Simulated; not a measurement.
# GaAgC4N4: what a guessed cell relaxes into

Aim: relax a trial structure of GaAgC4N4 and see where it ends.

Program: an electronic-structure code. Level of theory: DFT PBE, scalar-relativistic, plane waves, PAW. These are calculated values, not measurements.

## Step 1: The structure to begin with

The structure is orthorhombic, space group Cmmm (No. 65). The conventional cell has a = 7.315 Å, b = 7.321 Å, c = 7.321 Å, α = 90.00°, β = 90.00°, γ = 90.00°. Around Ga (site symmetry mmm) lie 4 N at 1.99 Å. Ag (site symmetry mmm) has 4 C at 2.02 Å in its first shell of neighbours. C (site symmetry m) has 1 N at 1.17 Å and 1 Ag at 2.02 Å in its first shell of neighbours. N (site symmetry m) is surrounded by 1 C at 1.17 Å and 1 Ga at 1.99 Å.

As a file:

```
Ga Ag C N
1.0
     3.65752   -3.66069    0.00000
     3.65752    3.66069    0.00000
     0.00000    0.00000    7.32138
Ga Ag C N
1 1 4 4
Direct
  0.50000 0.50000 0.50000
  0.00000 0.00000 0.00000
  0.19529 0.80471 0.80471
  0.80471 0.19529 0.19529
  0.19529 0.80471 0.19529
  0.80471 0.19529 0.80471
  0.30829 0.69171 0.69171
  0.69171 0.30829 0.30829
  0.30829 0.69171 0.30829
  0.69171 0.30829 0.69171
```

A structure generator made this guess: stacked square cyanide-bridged sheets (Cmmm, No. 65). Lengths come from tabulated atomic sizes and are only a guess.

## Step 2: Probe: one point on a coarse mesh

Input file input.yaml:

```yaml
crystal:
  lattice:
    - [3.65751793, -3.66069181, 0.0]
    - [3.65751793, 3.66069181, 0.0]
    - [0.0, 0.0, 7.32138361]
  atoms:
    - { symbol: Ga, position: [0.5, 0.5, 0.5] }
    - { symbol: Ag, position: [0.0, 0.0, 0.0] }
    - { symbol: C, position: [0.19528685, 0.80471315, 0.80471315] }
    - { symbol: C, position: [0.80471315, 0.19528685, 0.19528685] }
    - { symbol: C, position: [0.19528685, 0.80471315, 0.19528685] }
    - { symbol: C, position: [0.80471315, 0.19528685, 0.80471315] }
    - { symbol: "N", position: [0.30828665, 0.69171335, 0.69171335] }
    - { symbol: "N", position: [0.69171335, 0.30828665, 0.30828665] }
    - { symbol: "N", position: [0.30828665, 0.69171335, 0.30828665] }
    - { symbol: "N", position: [0.69171335, 0.30828665, 0.69171335] }
basis:
  ecutwfc: 420
kpoints:
  mp_grid: { grid: [4, 4, 4] }
hamiltonian:
  xc: pbe
scf:
  occupations: { method: gaussian, width: 0.1 }
  lower_state_search: "off"
output:
  forces: true
  stress: true
  eigenvalues: true
```

Command:

```bash
> dft run input.yaml --threads 1 --pin off --max-ram 2560MiB --backend cpu --events-out ev --progress --plain --runs-dir out
```

The log of the run, cut to the lines that bear on the results:

```text
[...]
SCF converged after 11 iterations
Free energy (F): -13905.391224 eV
[...]
E sigma→0 (E₀):  -13905.375760 eV
Entropy (-TS):   -0.030929 eV (-3.093 meV/atom)
Fermi energy:    3.683127 eV
[...]
--- Forces (eV/Å), atoms counted from 1 ---
  atom   1  Ga     0.00000000     0.00000000     0.00000000
  atom   2  Ag    -0.00000000     0.00000000     0.00000000
  atom   3  C      0.00000000    -0.87401441    -0.87133542
  atom   4  C      0.00000000     0.87401441     0.87133542
  atom   5  C      0.00000000    -0.87401441     0.87133542
  atom   6  C      0.00000000     0.87401441    -0.87133542
  atom   7  N      0.00000000    -0.65514397    -0.66734199
  atom   8  N      0.00000000     0.65514397     0.66734199
[...]
--- Stress (GPa, compression-positive) ---
        0.591526       0.000000       0.000000
        0.000000       6.385857       0.000000
        0.000000       0.000000       6.340782
  P = ⅓ Tr σ = 4.4394 GPa (44.394 kbar)
--- Band table (eV; the first three rows and the last of 21) ---
[...]
```

Wall time 9.3 s (1 thread of Intel Xeon Platinum 8488C (Sapphire Rapids), shared host); peak memory 0.56 GiB.

From the probe: pressure 4.4 GPa, largest force 1.23 eV/Å, gap on this mesh none (metal). A cheap, loose relaxation comes first.

## Step 3: Spin check on a coarse mesh

input.yaml, as its differences from that of step 2:

```diff
@@ -7,3 +7,3 @@
     - { symbol: Ga, position: [0.5, 0.5, 0.5] }
-    - { symbol: Ag, position: [0.0, 0.0, 0.0] }
+    - { symbol: Ag, position: [0.0, 0.0, 0.0], spin: 1.0 }
     - { symbol: C, position: [0.19528685, 0.80471315, 0.80471315] }
@@ -29 +29,4 @@
   eigenvalues: true
+  populations: true
+magnetization:
+  spin_polarized: true
```

Command:

```bash
> dft run input.yaml --threads 1 --pin off --max-ram 2560MiB --backend cpu --events-out ev --progress --plain --runs-dir out
```

The log of the run, cut to the lines that bear on the results:

```text
[...]
SCF converged after 30 iterations
Magnetization: 0.8345 μB (34.4172 up, 33.5828 down)
Absolute magnetization: 0.9242 μB (∫|ρ↑−ρ↓|, with the PAW one-centre terms)
Spin contamination: 0.0049 ħ² per cell (⟨S²⟩ above its minimum at these occupations)
[...]
Free energy (F): -13905.396336 eV
[...]
E sigma→0 (E₀):  -13905.384790 eV
Entropy (-TS):   -0.023091 eV (-2.309 meV/atom)
Fermi energy:    3.676061 eV
[...]
--- Löwdin populations: 10 sites ---
  site symbol       q [e]    m [muB]
     0     Ga     12.3131     0.1321
     1     Ag     17.9799     0.1963
     2      C      4.1149     0.1336
     3      C      4.1149     0.1336
     4      C      4.1149     0.1336
     5      C      4.1149     0.1336
     6      N      5.1865    -0.0132
     7      N      5.1865    -0.0132
     8      N      5.1865    -0.0132
     9      N      5.1865    -0.0132
  spilling = 0.007376 (of n_electrons = 68.000000)
```

Run time: 48 s. Hardware: 1 thread of Intel Xeon Platinum 8488C (Sapphire Rapids), shared host; peak memory 0.67 GiB.

By site:

```tsv
atom	moment in the atom's sphere (μB)	Löwdin electrons
Ga1	0.02	12.31
Ag2	0.25	17.98
C3	0.03	4.11
C4	0.03	4.11
C5	0.03	4.11
C6	0.03	4.11
N7	0.00	5.19
N8	0.00	5.19
N9	0.00	5.19
N10	0.00	5.19
```

The Löwdin counts miss 0.50 of the 68 electrons, which the atomic orbitals do not span, so they are no charges.

The same cell is solved with trial moments on Ag. The largest site moment that stays is 0.25 μB and the cell's total 0.83 μB. The workflow keeps spin only above 0.25 μB on a site, so the next run goes without spin, although a moment survived, so a magnetic state may lie a little lower.

[end of part 1 of 4]
